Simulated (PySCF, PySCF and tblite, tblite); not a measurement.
# C₇H₁₂O: conformers and averaged spectra, part 3 of 4

PySCF and tblite. Atoms count from 0. The steps go on from the part before.

### Step 9. Couplings, conformer 2: B3LYP/6-31G*+pcJ-1

What the job is given:

```
{"job": {"xc": "B3LYP", "basis": {"default": "6-31G*", "H": "pcJ-1"}, "nuclei": ["H", "F", "P", "Si", "B"], "kind": "j"}, "charge": 0, "multiplicity": 1}
C     -2.869049    -0.056960     0.091324
C     -1.724540     0.729554     0.677490
O     -1.770722     1.921536     0.846453
C     -0.499230    -0.088635     1.022288
C      0.391206    -0.215159    -0.215613
C      1.808514    -0.769119     0.023241
C      2.394848     0.431962    -0.734657
C      1.006931     1.090432    -0.747468
H     -2.508999    -0.758064    -0.656896
H     -3.604122     0.612805    -0.346747
H     -3.343244    -0.627629     0.888527
H     -0.785829    -1.082513     1.369296
H      0.058704     0.425636     1.806622
H     -0.136894    -0.768804    -0.994678
H      2.083328    -0.785324     1.075921
H      2.010217    -1.748198    -0.406707
H      2.754968     0.174387    -1.728428
H      3.172775     0.983305    -0.211643
H      0.645423     1.421499    -1.718600
H      0.910567     1.913039    -0.042763
```

The log of the run:

```text
coarse grid: 16128 points
cycle   1  E = -349.0653508740  dE =  1.015e+00  |g| = 8.956e-01  |ddm| = 3.754e+00
cycle   2  E = -348.5816424065  dE =  4.837e-01  |g| = 1.781e+00  |ddm| = 2.560e+00
cycle   3  E = -349.2270354178  dE = -6.454e-01  |g| = 2.538e-01  |ddm| = 1.969e+00
cycle   4  E = -349.2419213258  dE = -1.489e-02  |g| = 7.136e-02  |ddm| = 2.802e-01
cycle   5  E = -349.2430367720  dE = -1.115e-03  |g| = 1.864e-02  |ddm| = 7.429e-02
cycle   6  E = -349.2431159219  dE = -7.915e-05  |g| = 5.258e-03  |ddm| = 2.121e-02
cycle   7  E = -349.2431222514  dE = -6.329e-06  |g| = 1.060e-03  |ddm| = 5.350e-03
final grid: 154128 points
cycle   8  E = -349.1806612015  dE = -5.291e-05  |g| = 8.572e-03  |ddm| = 3.229e-02
cycle   9  E = -349.1806391055  dE =  2.210e-05  |g| = 1.316e-02  |ddm| = 1.792e-02
cycle  10  E = -349.1806781959  dE = -3.909e-05  |g| = 2.923e-03  |ddm| = 1.196e-02
cycle  11  E = -349.1806798594  dE = -1.663e-06  |g| = 2.728e-04  |ddm| = 2.428e-03
cycle  12  E = -349.1806798721  dE = -1.275e-08  |g| = 1.367e-04  |ddm| = 3.775e-04
cycle  13  E = -349.1806798767  dE = -4.615e-09  |g| = 2.161e-05  |ddm| = 1.409e-04
cycle  14  E = -349.1806798768  dE = -1.139e-10  |g| = 4.853e-06  |ddm| = 2.314e-05
converged SCF energy = -349.1806798768

Indirect spin-spin couplings (Hz)
  i      j    bonds     total        FC       PSO       DSO        SD
  8 H    9 H    2    -11.717   -11.196     2.125    -2.647         -
  8 H   10 H    2    -19.030   -18.674     2.102    -2.458         -
  8 H   11 H    4     -0.170    -0.448    -0.550     0.828         -
  8 H   12 H    4      0.556     1.066     1.114    -1.624         -
  8 H   13 H    5      0.653    -0.180    -2.005     2.838         -
  8 H   14 H    6     -0.157    -0.007     0.411    -0.561         -
  8 H   17 H    7     -0.211     0.005     0.554    -0.770         -
  8 H   19 H    6     -0.156     0.027     0.387    -0.570         -
  9 H   10 H    2    -15.588   -15.124     2.146    -2.610         -
  9 H   11 H    4      1.210     1.680     1.099    -1.569         -
  9 H   12 H    4      1.478     2.038     1.211    -1.771         -
  9 H   13 H    5     -0.167    -0.070     0.229    -0.327         -
  9 H   14 H    6     -0.200     0.074     0.680    -0.954         -
  9 H   16 H    7     -0.187    -0.003     0.452    -0.635         -
  9 H   17 H    7     -0.238    -0.004     0.570    -0.804         -
 10 H   11 H    4      1.258     0.891    -0.790     1.157         -
 10 H   12 H    4     -0.809    -0.492     0.711    -1.028         -
 10 H   14 H    6     -0.172    -0.033     0.396    -0.535         -
 10 H   15 H    6     -0.182    -0.041     0.381    -0.522         -
 10 H   16 H    7     -0.194     0.031     0.571    -0.796         -
 10 H   17 H    7     -0.216     0.021     0.596    -0.833         -
 10 H   18 H    6     -0.275    -0.008     0.623    -0.890         -
 10 H   19 H    6     -0.234     0.062     0.664    -0.961         -
 11 H   12 H    2     -9.971    -9.725     1.674    -1.921         -
 11 H   13 H    3      4.319     4.200     0.021     0.098         -
 11 H   14 H    4     -0.274    -0.443    -0.341     0.510         -
 11 H   15 H    4     -0.283    -0.228     0.084    -0.139         -
 11 H   16 H    5     -0.341     0.017     0.914    -1.273         -
 11 H   17 H    5     -0.408    -0.078     0.819    -1.149         -
 11 H   18 H    4     -0.476     0.002     1.126    -1.604         -
 11 H   19 H    4     -0.725    -0.285     1.019    -1.460         -
 12 H   13 H    3     11.959    12.769     1.721    -2.532         -
 12 H   14 H    4      0.203    -0.408    -1.290     1.901         -
 12 H   15 H    4     -0.524    -0.154     0.859    -1.229         -
 12 H   18 H    4     -0.626    -0.225     0.935    -1.336         -
 12 H   19 H    4      0.202    -0.389    -1.255     1.845         -
 13 H   14 H    3      7.337     8.065     1.575    -2.302         -
 13 H   15 H    3     10.113     9.894    -0.159     0.379         -
 13 H   16 H    4     -0.182    -0.058     0.206    -0.330         -
 13 H   17 H    4     -1.980    -1.260     1.471    -2.191         -
 13 H   18 H    3     10.193     9.962    -0.212     0.443         -
 13 H   19 H    3      7.678     8.384     1.528    -2.234         -
 14 H   15 H    2    -13.088   -12.708     1.897    -2.277         -
 14 H   16 H    3      8.597     9.387     1.654    -2.444         -
 14 H   17 H    3     11.681    11.556    -0.006     0.131         -
 14 H   18 H    4     -1.913    -1.166     1.512    -2.259         -
 14 H   19 H    4     -0.222    -0.063     0.248    -0.406         -
 15 H   16 H    3     11.433    11.331     0.051     0.051         -
 15 H   17 H    3      3.413     4.063     1.385    -2.035         -
 15 H   18 H    4      1.784     2.274     1.016    -1.505         -
 15 H   19 H    4     -1.982    -1.241     1.497    -2.238         -
 16 H   17 H    2    -12.913   -12.478     2.007    -2.441         -
 16 H   18 H    3     11.451    11.334     0.020     0.098         -
 16 H   19 H    3      8.904     9.670     1.611    -2.377         -
 17 H   18 H    3      3.401     4.034     1.352    -1.985         -
 17 H   19 H    3     11.949    11.801    -0.050     0.198         -
 18 H   19 H    2    -14.017   -13.711     1.732    -2.038         -
```

It took 70 s on 1 thread of Intel Xeon at 2.70GHz, shared host; peak memory 1 GiB.

In short: HOMO -6.52 eV, LUMO -0.28 eV; dipole 2.68 D.

### Step 10. Couplings, conformer 3: B3LYP/6-31G*+pcJ-1

What the job is given:

```
{"job": {"xc": "B3LYP", "basis": {"default": "6-31G*", "H": "pcJ-1"}, "nuclei": ["H", "F", "P", "Si", "B"], "kind": "j"}, "charge": 0, "multiplicity": 1}
C     -2.867902     0.731324    -0.362867
C     -1.491404     0.119904    -0.494547
O     -1.002914    -0.127043    -1.566183
C     -0.829040    -0.153382     0.841431
C      0.693828    -0.253507     0.840742
C      1.493377     0.854494     0.132627
C      2.370519    -0.222230    -0.523468
C      1.367820    -1.294436    -0.070802
H     -2.758789     1.781484    -0.096056
H     -3.436991     0.239212     0.421482
H     -3.399996     0.665489    -1.308274
H     -1.242866    -1.104301     1.194576
H     -1.143035     0.619181     1.547460
H      1.021590    -0.371349     1.877422
H      0.896159     1.399788    -0.593979
H      2.002166     1.565380     0.781620
H      3.344590    -0.322695    -0.048356
H      2.505919    -0.128189    -1.597855
H      1.785092    -2.165722     0.431198
H      0.719209    -1.619253    -0.878439
```

The log of the run:

```text
coarse grid: 16128 points
cycle   1  E = -349.0623747879  dE =  1.023e+00  |g| = 8.985e-01  |ddm| = 3.759e+00
cycle   2  E = -348.5523153890  dE =  5.101e-01  |g| = 1.811e+00  |ddm| = 2.680e+00
cycle   3  E = -349.2270900759  dE = -6.748e-01  |g| = 2.487e-01  |ddm| = 2.078e+00
cycle   4  E = -349.2412238285  dE = -1.413e-02  |g| = 7.201e-02  |ddm| = 2.724e-01
cycle   5  E = -349.2423605520  dE = -1.137e-03  |g| = 1.699e-02  |ddm| = 7.390e-02
cycle   6  E = -349.2424247294  dE = -6.418e-05  |g| = 5.240e-03  |ddm| = 2.116e-02
cycle   7  E = -349.2424309439  dE = -6.215e-06  |g| = 1.048e-03  |ddm| = 4.981e-03
final grid: 154128 points
cycle   8  E = -349.1800986344  dE = -5.256e-05  |g| = 8.429e-03  |ddm| = 3.167e-02
cycle   9  E = -349.1800786691  dE =  1.997e-05  |g| = 1.275e-02  |ddm| = 1.763e-02
cycle  10  E = -349.1801151356  dE = -3.647e-05  |g| = 2.780e-03  |ddm| = 1.145e-02
cycle  11  E = -349.1801166391  dE = -1.504e-06  |g| = 2.734e-04  |ddm| = 2.409e-03
cycle  12  E = -349.1801166525  dE = -1.334e-08  |g| = 1.235e-04  |ddm| = 3.780e-04
cycle  13  E = -349.1801166561  dE = -3.645e-09  |g| = 2.395e-05  |ddm| = 1.295e-04
cycle  14  E = -349.1801166563  dE = -1.430e-10  |g| = 3.322e-06  |ddm| = 2.535e-05
converged SCF energy = -349.1801166563

Indirect spin-spin couplings (Hz)
  i      j    bonds     total        FC       PSO       DSO        SD
  8 H    9 H    2    -18.817   -18.432     2.156    -2.541         -
  8 H   10 H    2    -15.878   -15.421     2.137    -2.595         -
  8 H   11 H    4      0.619     0.971     0.894    -1.245         -
  8 H   12 H    4      1.232     0.838    -0.869     1.263         -
  8 H   13 H    5     -0.217    -0.022     0.518    -0.713         -
  8 H   14 H    6      0.209    -0.003    -0.591     0.804         -
  8 H   16 H    7     -0.226     0.002     0.540    -0.768         -
  8 H   17 H    7     -0.164    -0.004     0.341    -0.501         -
  8 H   18 H    6     -0.300    -0.009     0.690    -0.981         -
  8 H   19 H    6     -0.263     0.008     0.549    -0.821         -
  9 H   10 H    2    -11.594   -11.041     2.183    -2.736         -
  9 H   11 H    4      1.069     0.740    -0.708     1.037         -
  9 H   12 H    4     -0.190    -0.526    -0.629     0.965         -
  9 H   13 H    5     -0.265    -0.109     0.509    -0.665         -
  9 H   14 H    6     -0.202     0.008     0.455    -0.665         -
  9 H   15 H    6     -0.211     0.010     0.551    -0.772         -
  9 H   16 H    7     -0.262    -0.002     0.630    -0.890         -
  9 H   17 H    7     -0.198     0.052     0.565    -0.815         -
  9 H   18 H    6     -0.228    -0.032     0.484    -0.680         -
  9 H   19 H    6     -0.241    -0.077     0.322    -0.486         -
 10 H   11 H    4     -0.576    -0.192     0.846    -1.230         -
 10 H   12 H    4      1.671     2.147     1.091    -1.567         -
 10 H   13 H    5     -0.325     0.041     0.889    -1.255         -
 10 H   15 H    6     -0.273    -0.006     0.625    -0.892         -
 10 H   16 H    7     -0.275    -0.002     0.641    -0.915         -
 10 H   18 H    6     -0.282    -0.007     0.640    -0.915         -
 10 H   19 H    6     -0.165     0.004     0.320    -0.489         -
 11 H   12 H    2    -18.852   -18.741     1.679    -1.789         -
 11 H   13 H    3      3.499     3.463     0.107    -0.071         -
 11 H   14 H    4     -0.819    -0.360     1.027    -1.486         -
 11 H   15 H    4     -0.895    -0.443     1.104    -1.556         -
 11 H   16 H    5     -0.249     0.098     0.880    -1.228         -
 11 H   17 H    5     -0.539    -0.178     0.872    -1.233         -
 11 H   19 H    4     -0.228    -0.415    -0.452     0.638         -
 12 H   13 H    3      4.760     4.604    -0.128     0.283         -
 12 H   14 H    4     -0.318    -0.372    -0.143     0.197         -
 12 H   15 H    4     -0.271    -0.247     0.011    -0.035         -
 12 H   16 H    5     -0.299     0.041     0.859    -1.200         -
 12 H   17 H    5     -0.332     0.052     0.919    -1.302         -
 12 H   18 H    4     -0.689    -0.272     1.017    -1.434         -
 12 H   19 H    4     -0.874    -0.397     1.044    -1.521         -
 13 H   14 H    3      9.071     9.816     1.597    -2.342         -
 13 H   15 H    3     10.475    10.285    -0.121     0.310         -
 13 H   16 H    4     -0.300    -0.239     0.090    -0.151         -
 13 H   17 H    4     -1.994    -1.274     1.485    -2.205         -
 13 H   18 H    3     10.843    10.644    -0.122     0.321         -
 13 H   19 H    3      9.413    10.156     1.593    -2.337         -
 14 H   15 H    2    -12.221   -11.907     1.786    -2.100         -
 14 H   16 H    3      8.974     9.743     1.614    -2.383         -
 14 H   17 H    3     11.539    11.348    -0.153     0.344         -
 14 H   18 H    4     -1.822    -1.092     1.477    -2.207         -
 14 H   19 H    4     -0.398    -0.318     0.026    -0.106         -
 15 H   16 H    3     10.824    10.728     0.055     0.041         -
 15 H   17 H    3      2.753     3.361     1.309    -1.917         -
 15 H   18 H    4      2.029     2.550     1.103    -1.623         -
 15 H   19 H    4     -1.871    -1.141     1.473    -2.203         -
 16 H   17 H    2    -12.243   -11.818     1.986    -2.412         -
 16 H   18 H    3     10.878    10.782     0.056     0.040         -
 16 H   19 H    3      9.035     9.798     1.619    -2.382         -
 17 H   18 H    3      2.807     3.415     1.312    -1.921         -
 17 H   19 H    3     11.695    11.498    -0.161     0.358         -
 18 H   19 H    2    -12.414   -12.090     1.799    -2.124         -
```

Wall time 70 s (1 thread of Intel Xeon at 2.70GHz, shared host); peak memory 1.1 GiB.

This run: HOMO -6.62 eV, LUMO -0.36 eV; dipole 2.56 D.

### Step 11. Couplings, conformer 4: B3LYP/6-31G*+pcJ-1

What the job is given:

```
{"job": {"xc": "B3LYP", "basis": {"default": "6-31G*", "H": "pcJ-1"}, "nuclei": ["H", "F", "P", "Si", "B"], "kind": "j"}, "charge": 0, "multiplicity": 1}
C      2.102988    -1.079027     1.301241
C      1.234611     0.144684     1.150203
O      1.685402     1.225681     0.865415
C     -0.240498    -0.086230     1.406006
C     -1.094856     0.070140     0.142902
C     -0.652444    -0.654108    -1.141993
C     -0.950532     0.625343    -1.937860
C     -1.027547     1.405184    -0.616789
H      2.112191    -1.372310     2.349991
H      3.120067    -0.865355     0.982764
H      1.696786    -1.907363     0.725601
H     -0.577768     0.662217     2.127531
H     -0.396727    -1.080469     1.827005
H     -2.125867    -0.186103     0.399786
H      0.407770    -0.896847    -1.144232
H     -1.221361    -1.541182    -1.415343
H     -1.905877     0.582551    -2.457327
H     -0.180765     0.942837    -2.637244
H     -1.879059     2.071128    -0.493162
H     -0.111663     1.949906    -0.402374
```

The log of the run:

```text
coarse grid: 16128 points
cycle   1  E = -349.0653714055  dE =  1.021e+00  |g| = 8.920e-01  |ddm| = 3.749e+00
cycle   2  E = -348.5770664624  dE =  4.883e-01  |g| = 1.782e+00  |ddm| = 2.534e+00
cycle   3  E = -349.2260590401  dE = -6.490e-01  |g| = 2.542e-01  |ddm| = 1.951e+00
cycle   4  E = -349.2408661177  dE = -1.481e-02  |g| = 7.201e-02  |ddm| = 2.769e-01
cycle   5  E = -349.2420035975  dE = -1.137e-03  |g| = 1.777e-02  |ddm| = 7.599e-02
cycle   6  E = -349.2420740167  dE = -7.042e-05  |g| = 5.322e-03  |ddm| = 2.097e-02
cycle   7  E = -349.2420804598  dE = -6.443e-06  |g| = 1.090e-03  |ddm| = 5.091e-03
final grid: 154128 points
cycle   8  E = -349.1793966766  dE = -5.481e-05  |g| = 8.223e-03  |ddm| = 3.344e-02
cycle   9  E = -349.1793791193  dE =  1.756e-05  |g| = 1.206e-02  |ddm| = 1.733e-02
cycle  10  E = -349.1794126103  dE = -3.349e-05  |g| = 2.716e-03  |ddm| = 1.109e-02
cycle  11  E = -349.1794140266  dE = -1.416e-06  |g| = 2.709e-04  |ddm| = 2.247e-03
cycle  12  E = -349.1794140389  dE = -1.228e-08  |g| = 1.338e-04  |ddm| = 3.722e-04
cycle  13  E = -349.1794140433  dE = -4.369e-09  |g| = 2.304e-05  |ddm| = 1.373e-04
cycle  14  E = -349.1794140434  dE = -1.313e-10  |g| = 4.243e-06  |ddm| = 2.721e-05
converged SCF energy = -349.1794140434

Indirect spin-spin couplings (Hz)
  i      j    bonds     total        FC       PSO       DSO        SD
  8 H    9 H    2    -14.804   -14.327     2.132    -2.609         -
  8 H   10 H    2    -19.631   -19.287     2.090    -2.435         -
  8 H   11 H    4     -0.793    -0.659     0.310    -0.445         -
  8 H   12 H    4      0.846     0.471    -0.801     1.176         -
  8 H   13 H    5     -0.461    -0.224     0.642    -0.878         -
  8 H   15 H    6     -0.210    -0.009     0.516    -0.716         -
  8 H   16 H    7     -0.278     0.012     0.705    -0.994         -
  8 H   17 H    7     -0.170     0.082     0.592    -0.844         -
  8 H   18 H    6     -0.236     0.061     0.708    -1.005         -
  8 H   19 H    6     -0.169     0.126     0.605    -0.901         -
  9 H   10 H    2    -11.819   -11.304     2.109    -2.624         -
  9 H   11 H    4      0.253     0.782     1.153    -1.681         -
  9 H   12 H    4      1.674     2.133     1.070    -1.529         -
  9 H   13 H    5     -0.287     0.107     0.932    -1.326         -
  9 H   14 H    6      0.167     0.023    -0.397     0.542         -
  9 H   15 H    6     -0.221    -0.003     0.529    -0.747         -
  9 H   16 H    7     -0.269    -0.006     0.619    -0.882         -
  9 H   18 H    6     -0.317    -0.002     0.731    -1.047         -
  9 H   19 H    6     -0.157     0.003     0.285    -0.445         -
 10 H   11 H    4      0.983     1.448     1.061    -1.525         -
 10 H   12 H    4      0.478     0.028    -0.972     1.422         -
 10 H   14 H    6      0.687    -0.102    -1.933     2.721         -
 10 H   16 H    7     -0.198    -0.005     0.476    -0.669         -
 10 H   18 H    6     -0.250     0.049     0.707    -1.006         -
 11 H   12 H    2    -12.095   -11.865     1.738    -1.968         -
 11 H   13 H    3      4.216     4.173     0.102    -0.059         -
 11 H   14 H    4     -0.869    -0.424     1.034    -1.478         -
 11 H   15 H    4     -0.794    -0.343     1.110    -1.561         -
 11 H   16 H    5     -0.303     0.034     0.872    -1.208         -
 11 H   17 H    5     -0.552    -0.195     0.891    -1.248         -
 11 H   19 H    4     -0.219    -0.405    -0.443     0.629         -
 12 H   13 H    3      5.338     5.195    -0.109     0.252         -
 12 H   14 H    4     -0.361    -0.399    -0.085     0.123         -
 12 H   15 H    4     -0.296    -0.276     0.012    -0.032         -
 12 H   16 H    5     -0.268     0.067     0.854    -1.188         -
 12 H   17 H    5     -0.453    -0.070     0.927    -1.310         -
 12 H   18 H    4     -0.775    -0.354     1.025    -1.447         -
 12 H   19 H    4     -0.890    -0.409     1.046    -1.528         -
 13 H   14 H    3      9.404    10.163     1.604    -2.363         -
 13 H   15 H    3      9.976     9.793    -0.106     0.288         -
 13 H   16 H    4     -0.303    -0.279     0.015    -0.039         -
 13 H   17 H    4     -1.864    -1.147     1.479    -2.196         -
 13 H   18 H    3     10.077     9.900    -0.099     0.276         -
 13 H   19 H    3      9.323    10.072     1.600    -2.348         -
 14 H   15 H    2    -12.197   -11.887     1.769    -2.079         -
 14 H   16 H    3      9.357    10.140     1.629    -2.411         -
 14 H   17 H    3     11.125    10.949    -0.127     0.302         -
 14 H   18 H    4     -1.855    -1.131     1.463    -2.186         -
 14 H   19 H    4     -0.325    -0.313    -0.101     0.089         -
 15 H   16 H    3     10.681    10.592     0.058     0.032         -
 15 H   17 H    3      2.336     2.936     1.280    -1.881         -
 15 H   18 H    4      2.573     3.107     1.143    -1.678         -
 15 H   19 H    4     -1.878    -1.159     1.451    -2.171         -
 16 H   17 H    2    -12.261   -11.837     1.985    -2.410         -
 16 H   18 H    3     10.790    10.703     0.064     0.024         -
 16 H   19 H    3      9.903    10.674     1.634    -2.404         -
 17 H   18 H    3      2.497     3.098     1.282    -1.883         -
 17 H   19 H    3     11.686    11.505    -0.123     0.304         -
 18 H   19 H    2    -13.245   -12.931     1.752    -2.065         -
```

It took 87 s on 1 thread of Intel Xeon at 2.70GHz, shared host; peak memory 1.1 GiB.

This run: HOMO -6.60 eV, LUMO -0.43 eV; dipole 2.53 D.

(Part 3 of 4 ends here.)
